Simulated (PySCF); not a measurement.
# Solver options tried on ICl

The same problem is solved with other solver options, one edit a run.

Program: PySCF 2.14.0. Level of theory: method and basis as typed in the scripts. These are calculated values, not measurements.

3 further runs of the same task are left out: 1 for a known fault of the program, 2 that didn't finish.

### 1 Where the work starts

ICl: 2 atoms, charge 0, spin multiplicity 1.

Bond lengths: I1–Cl2 2.622 Å.

### 2 The run that the others are compared with

Contents of input.py:

```python
from pyscf import gto, scf, mp

mol = gto.M(
    atom='I 0 0 0; Cl 0 0 2.622',
    basis='sbkjc',
    ecp={'I': 'sbkjc', 'Cl': 'sbkjc'},
    charge=0,
    spin=0,
    verbose=3,
)
mf = scf.RHF(mol)
mf.kernel()
mp.MP2(mf).kernel()
mf.dip_moment()
print('orbital energies (hartree):', mf.mo_energy[..., max(0, mol.nelec[1]-3):mol.nelec[0]+3].round(4))
```

On the command line:

```bash
> OMP_NUM_THREADS=1 python input.py
```

Its log is not repeated here.

Base result: E(SCF) = -25.854992 Eh, E(MP2) − E(SCF) = -0.06167 Eh, μ = 2.64 D (of the SCF density).

The bond length is a typed value, not an optimised one.

### 3 Second-order solver on

Variant 1 changes second-order solver: off → on.

input.py: that of step 2 with these lines changed.

```diff
@@ -11,2 +11,3 @@
 mf = scf.RHF(mol)
+mf = mf.newton()
 mf.kernel()
```

On the command line:

```bash
> OMP_NUM_THREADS=1 python input.py
```

What it wrote:

```text
converged SCF energy = -25.854992093354
E(RMP2) = -25.9166637558246  E_corr = -0.0616716624705864
E(SCS-RMP2) = -25.9192443359213  E_corr = -0.0642522425673185
Dipole moment(X, Y, Z, Debye): -0.00000, -0.00000, -2.63570
orbital energies (hartree): [-0.4858 -0.4129 -0.4129 -0.0806  0.3022  0.3208]
```

Wall time 0.86 s (1 thread of Arm Neoverse V1, shared host).

This run: E(SCF) = -25.854992 Eh (no change), E(MP2) − E(SCF) = -0.06167 Eh, μ = 2.64 D (of the SCF density).

### 4 Damping 0.8

Variant 2 changes damping: none → 0.8.

input.py: that of step 2 with these lines changed.

```diff
@@ -11,2 +11,4 @@
 mf = scf.RHF(mol)
+mf.damp = 0.8
+mf.diis_start_cycle = 8
 mf.kernel()
```

On the command line:

```bash
> OMP_NUM_THREADS=1 python input.py
```

What it wrote:

```text
converged SCF energy = -25.854992093404
E(RMP2) = -25.9166636314292  E_corr = -0.0616715380252089
E(SCS-RMP2) = -25.9192442020107  E_corr = -0.0642521086067436
Dipole moment(X, Y, Z, Debye): -0.00000, -0.00000, -2.63579
orbital energies (hartree): [-0.4858 -0.4129 -0.4129 -0.0806  0.3022  0.3208]
```

It took 0.93 s on 1 thread of Arm Neoverse V1, shared host.

Outcome: E(SCF) = -25.854992 Eh (no change), E(MP2) − E(SCF) = -0.06167 Eh, μ = 2.64 D (of the SCF density).

The script also starts DIIS later, which adds to the count of cycles.

### 5 Convergence threshold 1e-13 hartree

Variant 3 changes convergence threshold: default → 1e-13 hartree.

input.py: that of step 2 with these lines changed.

```diff
@@ -11,2 +11,3 @@
 mf = scf.RHF(mol)
+mf.conv_tol = 1e-13
 mf.kernel()
```

On the command line:

```bash
> OMP_NUM_THREADS=1 python input.py
```

What it wrote:

```text
converged SCF energy = -25.854992093404
E(RMP2) = -25.9166636335767  E_corr = -0.0616715401726561
E(SCS-RMP2) = -25.9192442044147  E_corr = -0.0642521110106983
Dipole moment(X, Y, Z, Debye): -0.00000, -0.00000, -2.63579
orbital energies (hartree): [-0.4858 -0.4129 -0.4129 -0.0806  0.3022  0.3208]
```

Run time: 0.88 s. Hardware: 1 thread of Arm Neoverse V1, shared host.

Outcome: E(SCF) = -25.854992 Eh (no change), E(MP2) − E(SCF) = -0.06167 Eh, μ = 2.64 D (of the SCF density).

### 6 DIIS space 4

Variant 4 changes DIIS space: default → 4.

input.py: that of step 2 with these lines changed.

```diff
@@ -11,2 +11,3 @@
 mf = scf.RHF(mol)
+mf.diis_space = 4
 mf.kernel()
```

On the command line:

```bash
> OMP_NUM_THREADS=1 python input.py
```

What it wrote:

```text
converged SCF energy = -25.8549920934039
E(RMP2) = -25.9166636500018  E_corr = -0.061671556597992
E(SCS-RMP2) = -25.9192442224411  E_corr = -0.0642521290372557
Dipole moment(X, Y, Z, Debye): -0.00000, -0.00000, -2.63578
orbital energies (hartree): [-0.4858 -0.4129 -0.4129 -0.0806  0.3022  0.3208]
```

Wall time 0.91 s (1 thread of Arm Neoverse V1, shared host).

Outcome: E(SCF) = -25.854992 Eh (no change), E(MP2) − E(SCF) = -0.06167 Eh, μ = 2.64 D (of the SCF density).

### 7 Damping 0.2

Variant 5 changes damping: none → 0.2.

input.py: that of step 2 with these lines changed.

```diff
@@ -11,2 +11,4 @@
 mf = scf.RHF(mol)
+mf.damp = 0.2
+mf.diis_start_cycle = 8
 mf.kernel()
```

On the command line:

```bash
> OMP_NUM_THREADS=1 python input.py
```

What it wrote:

```text
converged SCF energy = -25.854992093403
E(RMP2) = -25.9166635813468  E_corr = -0.0616714879438383
E(SCS-RMP2) = -25.9192441479753  E_corr = -0.0642520545722778
Dipole moment(X, Y, Z, Debye):  0.00000, -0.00000, -2.63582
orbital energies (hartree): [-0.4858 -0.4129 -0.4129 -0.0806  0.3022  0.3208]
```

It took 0.94 s on 1 thread of Arm Neoverse V1, shared host.

This run: E(SCF) = -25.854992 Eh (no change), E(MP2) − E(SCF) = -0.06167 Eh, μ = 2.64 D (of the SCF density).

The script also starts DIIS later, which adds to the count of cycles.

### 8 Comparison

```csv
run,E(SCF) (hartree),from base (eV),SCF dipole (D),after the SCF
base,-25.854992,0,2.64,MP2 correlation -1.678 eV
second-order solver on,-25.854992,0.0000,2.64,MP2 correlation -1.678 eV
damping 0.8,-25.854992,0.0000,2.64,MP2 correlation -1.678 eV
convergence threshold 1e-13 hartree,-25.854992,0.0000,2.64,MP2 correlation -1.678 eV
DIIS space 4,-25.854992,0.0000,2.64,MP2 correlation -1.678 eV
damping 0.2,-25.854992,0.0000,2.64,MP2 correlation -1.678 eV
```

Wall time on 1 thread of Arm Neoverse V1, shared host, start-up included: base 0.95 s; second-order solver on 0.86 s; damping 0.8 0.93 s; convergence threshold 1e-13 hartree 0.88 s; DIIS space 4 0.91 s; damping 0.2 0.94 s.

What this shows: No change of the SCF energy comes from second-order solver on or damping 0.8 or convergence threshold 1e-13 hartree or DIIS space 4 or damping 0.2.
